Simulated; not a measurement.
# MP2/def2-SVPD run of CH5BN2 (SMILES B1NCN1)

What is the vertical ionisation energy of CH5BN2 at MP2/def2-SVPD? 

Program for the calculation: unnamed code.

49 further runs of the same task are left out: 49 set aside as unsound or not needed. Runs told in other sessions of the task aren't counted.

**1. The structure to begin with**

CH5BN2 has 9 atoms, charge 0, and is taken as a singlet. SMILES: `B1NCN1`. The shape is that of a PBE0-D4/def2-TZVP optimisation.

Bond lengths: B1–N2 1.430 Å, N2–C3 1.458 Å, B1–N4 1.430 Å, C3–N4 1.458 Å, B1–H5 1.191 Å, N2–H6 1.003 Å, C3–H7 1.097 Å, C3–H8 1.097 Å, N4–H9 1.003 Å. Some angles: B1–N2–C3 88.7°, N2–B1–N4 92.5°, N2–C3–N4 90.2°, B1–N4–C3 88.7°, B1–N2–H6 135.4°, C3–N2–H6 124.3°, N2–B1–H5 133.7°, N4–B1–H5 133.8°, N2–C3–H7 113.7°, N2–C3–H8 114.4°.

**2. The energy at MP2/def2-SVPD**

Contents of in.yaml:

```yaml
crystal:
  periodic: [false, false, false]
  atoms:
    - {symbol: B, position_ang: [-0.538100, 0.903800, -0.424200]}
    - {symbol: N, position_ang: [0.763900, 0.350100, -0.630900]}
    - {symbol: C, position_ang: [0.430100, -0.702400, 0.322000]}
    - {symbol: "N", position_ang: [-0.891500, -0.116200, 0.513500]}
    - {symbol: H, position_ang: [-1.109600, 1.851900, -0.864600]}
    - {symbol: H, position_ang: [1.686500, 0.722000, -0.761500]}
    - {symbol: H, position_ang: [0.420000, -1.707100, -0.117100]}
    - {symbol: H, position_ang: [1.046900, -0.704100, 1.228600]}
    - {symbol: H, position_ang: [-1.719800, -0.644400, 0.717000]}
basis:
  gaussian: {orbitals: def2-SVPD}
magnetization: {spin_polarized: false}
correlation: {method: mp2, frozen_orbitals: {B: 1, C: 1, H: 0, "N": 1}}
accuracy: high
```

The run is started by

```bash
$ dft run in.yaml --threads 1 --pin off --max-ram 3480MiB --events-out events.jsonl --progress --plain --runs-dir runs
```

The log of the run:

```text
Warning: RAYON_NUM_THREADS=1 ignored (pool sized by the plan → 1); use --threads N
Functional definition: HF
  name "HF"
  exchange = exact_x
  correlation = 0
2517 factors; integrals over basis functions are off by at most 3.1e-9 eV
mean field evaluation 1: about -4739.0926 eV, gradient 3.5e1 eV
mean field evaluation 2: about -4739.0942 eV, gradient 3.5e1 eV
mean field evaluation 4: about -4741.9764 eV, gradient 3.3e0 eV
mean field evaluation 8: about -4742.0107 eV, gradient 5.7e-5 eV
mean field -4742.01068628 eV, -174.2656784703 hartree, gradient 1.2e-8 eV, S^2 0.000000; 0 other end points of the search recorded, 0 dependent functions left out
4 core orbitals not correlated: weight in the atoms' cores, before any rotation towards them, 1.000 or more for the frozen orbitals, at most 0.000 for the correlated occupied ones
reference -4742.01068628 eV, -174.2656784703 hartree; 11, 11 occupied and 105, 105 virtual orbitals, 2517 factors
second order -15.74895679 eV of doubles, -0.00000000 eV of singles
Total energy: -4757.75964307 eV, -174.8444419574 hartree
```

It took 11 s on 1 thread of Arm Neoverse N1, shared host; peak memory 0.37 GiB.

**3. The doublet cation at the same level**

Contents of molecule.yaml:

```yaml
crystal:
  periodic: [false, false, false]
  atoms:
    - {symbol: B, position_ang: [-0.538100, 0.903800, -0.424200]}
    - {symbol: N, position_ang: [0.763900, 0.350100, -0.630900]}
    - {symbol: C, position_ang: [0.430100, -0.702400, 0.322000]}
    - {symbol: "N", position_ang: [-0.891500, -0.116200, 0.513500]}
    - {symbol: H, position_ang: [-1.109600, 1.851900, -0.864600]}
    - {symbol: H, position_ang: [1.686500, 0.722000, -0.761500]}
    - {symbol: H, position_ang: [0.420000, -1.707100, -0.117100]}
    - {symbol: H, position_ang: [1.046900, -0.704100, 1.228600]}
    - {symbol: H, position_ang: [-1.719800, -0.644400, 0.717000]}
basis:
  gaussian: {orbitals: def2-SVPD}
total_charge: 1
magnetization: {spin_polarized: true, initial_magnetization: 1}
correlation: {method: mp2, frozen_orbitals: {B: 1, C: 1, H: 0, "N": 1}}
accuracy: high
```

The run is started by

```bash
$ dft run molecule.yaml --threads 1 --pin off --max-ram 3480MiB --events-out events.jsonl --progress --plain --runs-dir runs
```

The log of the run (excerpt; [...] marks lines left out):

```text
Warning: RAYON_NUM_THREADS=1 ignored (pool sized by the plan → 1); use --threads N
Functional definition: HF
  name "HF"
[...]
2517 factors; integrals over basis functions are off by at most 3.1e-9 eV
[...]
mean field -4733.70997185 eV, -173.9606328418 hartree, gradient 6.3e-8 eV, S^2 0.787888; 4 other end points of the search recorded, 0 dependent functions left out
4 core orbitals not correlated: weight in the atoms' cores, before any rotation towards them, 1.000 or more for the frozen orbitals, at most 0.000 for the correlated occupied ones
reference -4733.70997185 eV, -173.9606328418 hartree; 11, 10 occupied and 105, 106 virtual orbitals, 2517 factors
second order -14.36296796 eV of doubles, -0.00000000 eV of singles
Total energy: -4748.07293981 eV, -174.4884621788 hartree
```

Wall time 25 s (1 thread of Arm Neoverse N1, shared host); peak memory 0.42 GiB.

**4. What came out**

At MP2/def2-SVPD, 4 core orbitals frozen:

| quantity | value |
| --- | --- |
| singlet CH5BN2: total energy | -174.84444 Eh |
| singlet CH5BN2: correlation energy (4 core orbitals frozen) | -578.8 mEh |
| doublet cation: total energy | -174.48846 Eh |
| doublet cation: correlation energy (4 core orbitals frozen) | -527.8 mEh |
| doublet cation: ⟨S²⟩ of the reference determinant | 0.788 |
| vertical ionisation energy (to the doublet cation) | 9.687 eV |

In words: Removing an electron at fixed nuclei costs 9.69 eV (935 kJ/mol).
